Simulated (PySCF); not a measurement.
# C₅H₉FN₂Si, a solvent cluster: NMR shifts and interaction energy, part 2 of 4

PySCF 2.14.0. Atoms count from 0, parts from 1. The steps go on from the part before.

## (4) Shielding tensors: 800 fs

The job: settings as JSON, then the geometry in Å.

```
{"job": {"kind": "nmr", "xc": "PBE0", "basis": "pcSseg-1", "pop": false}, "charge": 0, "multiplicity": 1, "parts": [{"atoms": "0-11", "charge": 0, "multiplicity": 1}, {"atoms": "12-17", "charge": 0, "multiplicity": 1}]}
N      4.392406    -0.899625    -1.689157
C      4.000795    -0.307147    -0.774448
Si     3.363425     0.999545     0.449184
C      1.813204     1.850520    -0.524033
C      0.735041     0.775288    -0.541576
F      1.290061    -0.295358     0.119527
H      3.084469     0.435989     1.791943
H      4.585955     1.785320     0.544722
H      2.026825     2.166674    -1.553237
H      1.391417     2.768861    -0.039934
H     -0.165972     1.112976     0.063059
H      0.600282     0.443155    -1.592733
C     -4.809534     0.396857    -0.097489
C     -3.494264     0.888090    -0.469064
N     -2.456324     1.304732    -0.694823
H     -4.941097    -0.599462    -0.517837
H     -4.863149     0.345006     0.972192
H     -5.569124     1.083494    -0.477437
```

With the program's defaults for keys left out, this is: GIAO PBE0/pcSseg-1 NMR shielding, non-relativistic, gas phase.

What it wrote:

```text
coarse grid: 15848 points
cycle   1  E = -693.9412438605  dE =  6.488e-01  |g| = 6.701e-01  |ddm| = 3.684e+00
cycle   2  E = -693.7123839977  dE =  2.289e-01  |g| = 1.246e+00  |ddm| = 1.295e+00
cycle   3  E = -694.0307332244  dE = -3.183e-01  |g| = 2.207e-01  |ddm| = 8.478e-01
cycle   4  E = -694.0401393520  dE = -9.406e-03  |g| = 6.569e-02  |ddm| = 1.560e-01
cycle   5  E = -694.0408230746  dE = -6.837e-04  |g| = 2.536e-02  |ddm| = 4.640e-02
cycle   6  E = -694.0409326270  dE = -1.096e-04  |g| = 1.149e-02  |ddm| = 1.977e-02
cycle   7  E = -694.0409597020  dE = -2.707e-05  |g| = 2.166e-03  |ddm| = 7.353e-03
cycle   8  E = -694.0409605734  dE = -8.714e-07  |g| = 5.766e-04  |ddm| = 1.743e-03
final grid: 149904 points
cycle   9  E = -694.0987530316  dE = -3.476e-05  |g| = 8.018e-03  |ddm| = 2.341e-02
cycle  10  E = -694.0987456543  dE =  7.377e-06  |g| = 1.027e-02  |ddm| = 1.256e-02
cycle  11  E = -694.0987673389  dE = -2.168e-05  |g| = 1.672e-03  |ddm| = 6.909e-03
cycle  12  E = -694.0987678277  dE = -4.887e-07  |g| = 6.524e-04  |ddm| = 1.235e-03
cycle  13  E = -694.0987679126  dE = -8.499e-08  |g| = 1.816e-04  |ddm| = 4.305e-04
cycle  14  E = -694.0987679186  dE = -5.984e-09  |g| = 4.307e-05  |ddm| = 1.168e-04
cycle  15  E = -694.0987679189  dE = -2.990e-10  |g| = 2.223e-05  |ddm| = 4.249e-05
converged SCF energy = -694.0987679189

GIAO shielding tensors (ppm)
atom      isotropic    diamagn.    paramagn.     s11        s22        s33       span
  0 N      -98.745     337.826    -436.571   -307.283   -279.942    290.990    598.272
  1 C       57.072     262.639    -205.566    -61.774    -55.339    288.329    350.103
  2 Si     426.146     876.220    -450.074    397.768    410.232    470.437     72.669
  3 C      154.353     258.390    -104.037    115.519    165.131    182.409     66.890
  4 C      100.103     246.611    -146.508     64.798     80.447    155.063     90.266
  5 F      358.614     479.259    -120.645    276.471    327.033    472.338    195.867
  6 H       26.879      28.080      -1.200     23.665     25.278     31.694      8.029
  7 H       27.383      24.151       3.233     23.721     25.819     32.609      8.887
  8 H       29.084      30.563      -1.480     26.024     27.306     33.921      7.897
  9 H       28.914      30.432      -1.517     24.660     27.924     34.160      9.500
 10 H       24.974      32.947      -7.973     19.088     23.101     32.732     13.644
 11 H       26.010      34.235      -8.225     22.578     25.357     30.093      7.515
 12 C      185.569     252.873     -67.304    178.044    178.843    199.819     21.775
 13 C       65.468     269.151    -203.683    -46.877    -46.807    290.088    336.965
 14 N      -25.825     343.429    -369.254   -197.178   -195.767    315.470    512.649
 15 H       29.737      30.040      -0.303     24.935     27.843     36.432     11.497
 16 H       30.058      30.746      -0.688     25.251     28.397     36.526     11.275
 17 H       29.648      23.862       5.786     24.858     27.489     36.597     11.739
```

Wall time 48 s (1 thread of Arm Neoverse N1, shared host); peak memory 0.93 GiB.

In short: σ C1 57.1, C13 65.5, C4 100.1, C3 154.4, H10 24.97, H11 26.01 ppm.

## (5) Counterpoise and decomposition: M06-2X-D3(0)/def2-SVP, 800 fs

Settings changed since step 4:

```diff
@@ -1,2 +1,2 @@
-{"job": {"kind": "nmr", "xc": "PBE0", "basis": "pcSseg-1", "pop": false}, "charge": 0, "multiplicity": 1, "parts": [{"atoms": "0-11", "charge": 0, "multiplicity": 1}, {"atoms": "12-17", "charge": 0, "multiplicity": 1}]}
+{"job": {"kind": "inter", "xc": "M06-2X", "basis": "def2-SVP", "disp": "d3zero"}, "charge": 0, "multiplicity": 1, "parts": [{"atoms": "0-11", "charge": 0, "multiplicity": 1}, {"atoms": "12-17", "charge": 0, "multiplicity": 1}]}
 N      4.392406    -0.899625    -1.689157
```

Method: M06-2X-D3(0)/def2-SVP interaction energy, counterpoise and uncorrected, gas phase.

What it wrote:

```text
part 1, own basis, geometry of the cluster
coarse grid: 47208 points
cycle   1  E = -561.4753873840  dE =  4.699e-01  |g| = 5.667e-01  |ddm| = 3.400e+00
cycle   2  E = -561.4227716974  dE =  5.262e-02  |g| = 7.980e-01  |ddm| = 9.711e-01
cycle   3  E = -561.5494389895  dE = -1.267e-01  |g| = 1.350e-01  |ddm| = 5.647e-01
cycle   4  E = -561.5527701725  dE = -3.331e-03  |g| = 6.040e-02  |ddm| = 1.246e-01
cycle   5  E = -561.5535000082  dE = -7.298e-04  |g| = 9.178e-03  |ddm| = 4.679e-02
cycle   6  E = -561.5535196139  dE = -1.961e-05  |g| = 2.626e-03  |ddm| = 1.271e-02
cycle   7  E = -561.5535214023  dE = -1.788e-06  |g| = 7.029e-04  |ddm| = 3.083e-03
final grid: 100384 points
cycle   8  E = -561.5531034822  dE = -4.921e-06  |g| = 1.346e-03  |ddm| = 8.106e-03
cycle   9  E = -561.5531032228  dE =  2.594e-07  |g| = 1.847e-03  |ddm| = 2.256e-03
cycle  10  E = -561.5531038902  dE = -6.674e-07  |g| = 3.503e-04  |ddm| = 1.293e-03
cycle  11  E = -561.5531039151  dE = -2.492e-08  |g| = 1.151e-04  |ddm| = 3.262e-04
cycle  12  E = -561.5531039180  dE = -2.918e-09  |g| = 2.424e-05  |ddm| = 1.114e-04
cycle  13  E = -561.5531039182  dE = -1.360e-10  |g| = 5.999e-06  |ddm| = 2.499e-05
converged SCF energy = -561.5531039182

part 2, own basis, geometry of the cluster
coarse grid: 22896 points
cycle   1  E = -132.5388029215  dE =  3.480e-01  |g| = 4.243e-01  |ddm| = 2.540e+00
cycle   2  E = -132.4611063382  dE =  7.770e-02  |g| = 7.673e-01  |ddm| = 8.885e-01
cycle   3  E = -132.5896515365  dE = -1.285e-01  |g| = 2.906e-02  |ddm| = 5.217e-01
cycle   4  E = -132.5898686742  dE = -2.171e-04  |g| = 1.159e-02  |ddm| = 6.354e-02
cycle   5  E = -132.5899042042  dE = -3.553e-05  |g| = 2.362e-03  |ddm| = 1.460e-02
cycle   6  E = -132.5899056633  dE = -1.459e-06  |g| = 7.059e-04  |ddm| = 3.755e-03
final grid: 49528 points
cycle   7  E = -132.5896092557  dE = -1.304e-06  |g| = 1.093e-03  |ddm| = 5.525e-03
cycle   8  E = -132.5896089240  dE =  3.317e-07  |g| = 1.715e-03  |ddm| = 2.059e-03
cycle   9  E = -132.5896095353  dE = -6.112e-07  |g| = 1.683e-04  |ddm| = 1.148e-03
cycle  10  E = -132.5896095422  dE = -6.929e-09  |g| = 3.347e-05  |ddm| = 1.683e-04
cycle  11  E = -132.5896095425  dE = -3.194e-10  |g| = 8.146e-06  |ddm| = 4.980e-05
converged SCF energy = -132.5896095425

part 1, own basis, relaxed alone: E = -561.5617120613 (as before)

part 2, own basis, relaxed alone: E = -132.5906023418 (as before)

cluster
final grid: 149904 points
cycle   1  E = -694.1465114798  dE = -2.200e-03  |g| = 1.756e-02  |ddm| = 2.898e-01
cycle   2  E = -694.1465234475  dE = -1.197e-05  |g| = 2.172e-02  |ddm| = 5.405e-02
cycle   3  E = -694.1466194295  dE = -9.598e-05  |g| = 4.770e-03  |ddm| = 1.616e-02
cycle   4  E = -694.1466242319  dE = -4.802e-06  |g| = 2.059e-03  |ddm| = 7.138e-03
cycle   5  E = -694.1466251335  dE = -9.016e-07  |g| = 4.325e-04  |ddm| = 2.567e-03
cycle   6  E = -694.1466251720  dE = -3.855e-08  |g| = 1.054e-04  |ddm| = 5.234e-04
cycle   7  E = -694.1466251735  dE = -1.500e-09  |g| = 7.708e-05  |ddm| = 1.447e-04
cycle   8  E = -694.1466251748  dE = -1.299e-09  |g| = 1.710e-05  |ddm| = 6.445e-05
cycle   9  E = -694.1466251749  dE = -7.276e-11  |g| = 3.234e-06  |ddm| = 1.856e-05
converged SCF energy = -694.1466251749

part 1 in the basis of the cluster
final grid: 149904 points
cycle   1  E = -561.5532147550  dE = -1.096e-04  |g| = 1.219e-03  |ddm| = 7.077e-02
cycle   2  E = -561.5532157038  dE = -9.487e-07  |g| = 2.268e-04  |ddm| = 6.230e-03
cycle   3  E = -561.5532157168  dE = -1.304e-08  |g| = 2.104e-04  |ddm| = 7.925e-04
cycle   4  E = -561.5532157245  dE = -7.707e-09  |g| = 4.850e-05  |ddm| = 1.858e-04
cycle   5  E = -561.5532157250  dE = -4.661e-10  |g| = 1.629e-05  |ddm| = 4.159e-05
converged SCF energy = -561.5532157250

part 2 in the basis of the cluster
final grid: 149904 points
cycle   1  E = -132.5908105918  dE = -1.201e-03  |g| = 6.688e-03  |ddm| = 1.948e-01
cycle   2  E = -132.5908360145  dE = -2.542e-05  |g| = 4.959e-03  |ddm| = 2.514e-02
cycle   3  E = -132.5908392856  dE = -3.271e-06  |g| = 3.391e-03  |ddm| = 6.182e-03
cycle   4  E = -132.5908418605  dE = -2.575e-06  |g| = 3.807e-04  |ddm| = 2.955e-03
cycle   5  E = -132.5908418999  dE = -3.936e-08  |g| = 3.088e-05  |ddm| = 4.518e-04
cycle   6  E = -132.5908419002  dE = -3.084e-10  |g| = 9.990e-06  |ddm| = 9.724e-05
converged SCF energy = -132.5908419002

Interaction energy (kcal/mol)
  counterpoise       -1.764
  uncorrected        -2.607
  dispersion part    -0.153
  deformation         6.023
  binding             4.259

Decomposition of the uncorrected value (kcal/mol)
  electrostatic      -2.973
  Pauli               1.971
  orbital            -1.452
  dispersion         -0.153

Charge of each part in the cluster: -0.006 0.006
```

It took 66 s on 1 thread of Arm Neoverse N1, shared host; peak memory 0.62 GiB.

In short: -1.76 kcal/mol with counterpoise, basis-set superposition error 0.84.

## (6) NMR shieldings: 1100 fs

The job: settings as JSON, then the geometry in Å.

```
{"job": {"kind": "nmr", "xc": "PBE0", "basis": "pcSseg-1", "pop": false}, "charge": 0, "multiplicity": 1, "parts": [{"atoms": "0-11", "charge": 0, "multiplicity": 1}, {"atoms": "12-17", "charge": 0, "multiplicity": 1}]}
N      4.655506    -0.497372    -2.246188
C      4.063632    -0.121338    -1.291860
Si     3.282284     0.959316     0.064755
C      1.764786     2.026859    -0.624880
C      0.667609     0.975107    -0.867560
F      1.343360    -0.206470    -0.465000
H      3.159387     0.172099     1.262246
H      4.383917     1.875081     0.125795
H      2.113824     2.561413    -1.532153
H      1.524582     2.876777     0.021696
H     -0.254487     1.038867    -0.309861
H      0.472296     0.761141    -1.979192
C     -5.154564     1.542127     1.444655
C     -4.216168     1.908641     0.399963
N     -3.418217     2.042874    -0.413144
H     -4.756876     0.650774     1.989060
H     -5.352972     2.317318     2.149717
H     -6.060550     1.361497     0.874088
```

With the program's defaults for keys left out, this is: GIAO PBE0/pcSseg-1 NMR shielding, non-relativistic, gas phase.

What it wrote:

```text
coarse grid: 15848 points
cycle   1  E = -693.9343399541  dE =  5.913e-01  |g| = 6.666e-01  |ddm| = 3.688e+00
cycle   2  E = -693.6839438931  dE =  2.504e-01  |g| = 1.285e+00  |ddm| = 1.304e+00
cycle   3  E = -694.0230750185  dE = -3.391e-01  |g| = 2.219e-01  |ddm| = 8.644e-01
cycle   4  E = -694.0322574180  dE = -9.182e-03  |g| = 7.789e-02  |ddm| = 1.569e-01
cycle   5  E = -694.0331871979  dE = -9.298e-04  |g| = 3.504e-02  |ddm| = 5.497e-02
cycle   6  E = -694.0334226751  dE = -2.355e-04  |g| = 1.273e-02  |ddm| = 2.530e-02
cycle   7  E = -694.0334549390  dE = -3.226e-05  |g| = 2.231e-03  |ddm| = 8.306e-03
cycle   8  E = -694.0334558742  dE = -9.352e-07  |g| = 6.634e-04  |ddm| = 1.958e-03
final grid: 149904 points
cycle   9  E = -694.0913163407  dE = -3.147e-05  |g| = 8.706e-03  |ddm| = 2.249e-02
cycle  10  E = -694.0913046374  dE =  1.170e-05  |g| = 1.194e-02  |ddm| = 1.362e-02
cycle  11  E = -694.0913322209  dE = -2.758e-05  |g| = 2.258e-03  |ddm| = 7.699e-03
cycle  12  E = -694.0913331723  dE = -9.514e-07  |g| = 8.487e-04  |ddm| = 1.612e-03
cycle  13  E = -694.0913333191  dE = -1.468e-07  |g| = 1.775e-04  |ddm| = 5.221e-04
cycle  14  E = -694.0913333243  dE = -5.180e-09  |g| = 5.398e-05  |ddm| = 1.239e-04
cycle  15  E = -694.0913333248  dE = -4.729e-10  |g| = 2.934e-05  |ddm| = 5.202e-05
converged SCF energy = -694.0913333248

GIAO shielding tensors (ppm)
atom      isotropic    diamagn.    paramagn.     s11        s22        s33       span
  0 N     -116.388     336.200    -452.588   -338.086   -303.406    292.330    630.416
  1 C       49.303     259.525    -210.221    -73.425    -66.839    288.173    361.598
  2 Si     433.122     876.014    -442.892    377.301    442.615    479.450    102.149
  3 C      154.702     254.017     -99.315    109.696    160.501    193.908     84.212
  4 C       98.346     247.128    -148.782     63.087     71.011    160.939     97.851
  5 F      318.178     480.140    -161.962    171.387    311.157    471.989    300.602
  6 H       27.594      28.176      -0.582     24.470     25.476     32.835      8.365
  7 H       27.647      24.716       2.930     23.819     26.409     32.712      8.893
  8 H       28.649      28.243       0.406     25.830     26.465     33.652      7.822
  9 H       29.297      30.697      -1.400     25.545     27.495     34.851      9.306
 10 H       26.516      34.554      -8.037     22.060     25.111     32.378     10.318
 11 H       25.384      31.404      -6.020     22.242     24.011     29.899      7.657
 12 C      184.822     251.545     -66.723    173.254    182.984    198.226     24.972
 13 C       64.293     271.761    -207.469    -50.408    -48.994    292.281    342.689
 14 N      -31.355     343.894    -375.249   -210.742   -194.439    311.116    521.858
 15 H       28.745      33.036      -4.291     23.946     27.333     34.957     11.011
 16 H       30.448      26.301       4.147     26.104     27.932     37.307     11.203
 17 H       29.627      23.697       5.930     24.498     28.065     36.319     11.820
```

It took 46 s on 1 thread of Arm Neoverse N1, shared host; peak memory 1 GiB.

In short: σ C1 49.3, C13 64.3, C4 98.3, C3 154.7, H11 25.38, H10 26.52 ppm.

## (7) Interaction energy: M06-2X-D3(0)/def2-SVP, 1100 fs

Settings changed since step 6:

```diff
@@ -1,2 +1,2 @@
-{"job": {"kind": "nmr", "xc": "PBE0", "basis": "pcSseg-1", "pop": false}, "charge": 0, "multiplicity": 1, "parts": [{"atoms": "0-11", "charge": 0, "multiplicity": 1}, {"atoms": "12-17", "charge": 0, "multiplicity": 1}]}
+{"job": {"kind": "inter", "xc": "M06-2X", "basis": "def2-SVP", "disp": "d3zero"}, "charge": 0, "multiplicity": 1, "parts": [{"atoms": "0-11", "charge": 0, "multiplicity": 1}, {"atoms": "12-17", "charge": 0, "multiplicity": 1}]}
 N      4.655506    -0.497372    -2.246188
```

Level: M06-2X-D3(0)/def2-SVP interaction energy, counterpoise and uncorrected, gas phase.

What it wrote:

```text
part 1, own basis, geometry of the cluster
coarse grid: 47208 points
cycle   1  E = -561.4702025342  dE =  4.287e-01  |g| = 5.660e-01  |ddm| = 3.395e+00
cycle   2  E = -561.4076031545  dE =  6.260e-02  |g| = 8.274e-01  |ddm| = 9.587e-01
cycle   3  E = -561.5440501339  dE = -1.364e-01  |g| = 1.432e-01  |ddm| = 5.746e-01
cycle   4  E = -561.5477480699  dE = -3.698e-03  |g| = 6.559e-02  |ddm| = 1.295e-01
cycle   5  E = -561.5486242518  dE = -8.762e-04  |g| = 9.936e-03  |ddm| = 5.068e-02
cycle   6  E = -561.5486468272  dE = -2.258e-05  |g| = 2.897e-03  |ddm| = 1.337e-02
cycle   7  E = -561.5486490379  dE = -2.211e-06  |g| = 7.033e-04  |ddm| = 3.405e-03
final grid: 100384 points
cycle   8  E = -561.5481731443  dE = -4.515e-06  |g| = 1.103e-03  |ddm| = 8.532e-03
cycle   9  E = -561.5481729205  dE =  2.238e-07  |g| = 1.634e-03  |ddm| = 2.119e-03
cycle  10  E = -561.5481734921  dE = -5.716e-07  |g| = 2.836e-04  |ddm| = 1.153e-03
cycle  11  E = -561.5481735089  dE = -1.688e-08  |g| = 1.321e-04  |ddm| = 3.008e-04
cycle  12  E = -561.5481735131  dE = -4.192e-09  |g| = 2.716e-05  |ddm| = 1.315e-04
cycle  13  E = -561.5481735133  dE = -1.615e-10  |g| = 6.913e-06  |ddm| = 3.072e-05
converged SCF energy = -561.5481735133

part 2, own basis, geometry of the cluster
coarse grid: 22896 points
cycle   1  E = -132.5343117920  dE =  3.345e-01  |g| = 4.268e-01  |ddm| = 2.530e+00
cycle   2  E = -132.4519398286  dE =  8.237e-02  |g| = 7.823e-01  |ddm| = 8.882e-01
cycle   3  E = -132.5860889907  dE = -1.341e-01  |g| = 2.988e-02  |ddm| = 5.272e-01
cycle   4  E = -132.5863205296  dE = -2.315e-04  |g| = 1.131e-02  |ddm| = 6.349e-02
cycle   5  E = -132.5863546056  dE = -3.408e-05  |g| = 2.465e-03  |ddm| = 1.454e-02
cycle   6  E = -132.5863562127  dE = -1.607e-06  |g| = 7.204e-04  |ddm| = 3.842e-03
final grid: 49528 points
cycle   7  E = -132.5860986317  dE = -1.293e-06  |g| = 1.130e-03  |ddm| = 5.463e-03
cycle   8  E = -132.5860982397  dE =  3.919e-07  |g| = 1.819e-03  |ddm| = 2.073e-03
cycle   9  E = -132.5860989305  dE = -6.907e-07  |g| = 1.640e-04  |ddm| = 1.203e-03
cycle  10  E = -132.5860989372  dE = -6.688e-09  |g| = 3.645e-05  |ddm| = 1.720e-04
cycle  11  E = -132.5860989376  dE = -4.041e-10  |g| = 8.811e-06  |ddm| = 5.386e-05
converged SCF energy = -132.5860989376

part 1, own basis, relaxed alone: E = -561.5617120613 (as before)

part 2, own basis, relaxed alone: E = -132.5906023418 (as before)

cluster
final grid: 149904 points
cycle   1  E = -694.1375321725  dE = -7.750e-04  |g| = 1.231e-02  |ddm| = 2.117e-01
cycle   2  E = -694.1375090169  dE =  2.316e-05  |g| = 1.825e-02  |ddm| = 3.877e-02
cycle   3  E = -694.1375791677  dE = -7.015e-05  |g| = 2.225e-03  |ddm| = 1.248e-02
cycle   4  E = -694.1375802612  dE = -1.094e-06  |g| = 1.126e-03  |ddm| = 4.287e-03
cycle   5  E = -694.1375805124  dE = -2.512e-07  |g| = 2.398e-04  |ddm| = 1.426e-03
cycle   6  E = -694.1375805229  dE = -1.057e-08  |g| = 8.786e-05  |ddm| = 3.251e-04
cycle   7  E = -694.1375805244  dE = -1.440e-09  |g| = 3.914e-05  |ddm| = 8.098e-05
cycle   8  E = -694.1375805247  dE = -3.636e-10  |g| = 6.535e-06  |ddm| = 3.813e-05
converged SCF energy = -694.1375805247

part 1 in the basis of the cluster
final grid: 149904 points
cycle   1  E = -561.5481903442  dE = -1.707e-05  |g| = 3.558e-04  |ddm| = 2.497e-02
cycle   2  E = -561.5481904280  dE = -8.381e-08  |g| = 3.843e-05  |ddm| = 1.485e-03
cycle   3  E = -561.5481904288  dE = -7.869e-10  |g| = 2.397e-05  |ddm| = 1.513e-04
converged SCF energy = -561.5481904288

part 2 in the basis of the cluster
final grid: 149904 points
cycle   1  E = -132.5866507860  dE = -5.525e-04  |g| = 3.912e-03  |ddm| = 1.751e-01
cycle   2  E = -132.5866617140  dE = -1.093e-05  |g| = 2.084e-03  |ddm| = 2.105e-02
cycle   3  E = -132.5866617845  dE = -7.056e-08  |g| = 2.180e-03  |ddm| = 3.884e-03
cycle   4  E = -132.5866628175  dE = -1.033e-06  |g| = 2.039e-04  |ddm| = 1.725e-03
cycle   5  E = -132.5866628284  dE = -1.093e-08  |g| = 1.559e-05  |ddm| = 2.240e-04
cycle   6  E = -132.5866628285  dE = -7.967e-11  |g| = 6.087e-06  |ddm| = 5.817e-05
converged SCF energy = -132.5866628285

Interaction energy (kcal/mol)
  counterpoise       -1.834
  uncorrected        -2.199
  dispersion part    -0.122
  deformation        11.315
  binding             9.481

Decomposition of the uncorrected value (kcal/mol)
  electrostatic      -1.426
  Pauli              -0.133
  orbital            -0.517
  dispersion         -0.122

Charge of each part in the cluster: -0.001 0.001
```

Wall time 58 s (1 thread of Arm Neoverse N1, shared host); peak memory 0.64 GiB.

In short: -1.83 kcal/mol with counterpoise, basis-set superposition error 0.36.

(Part 2 of 4 ends here.)
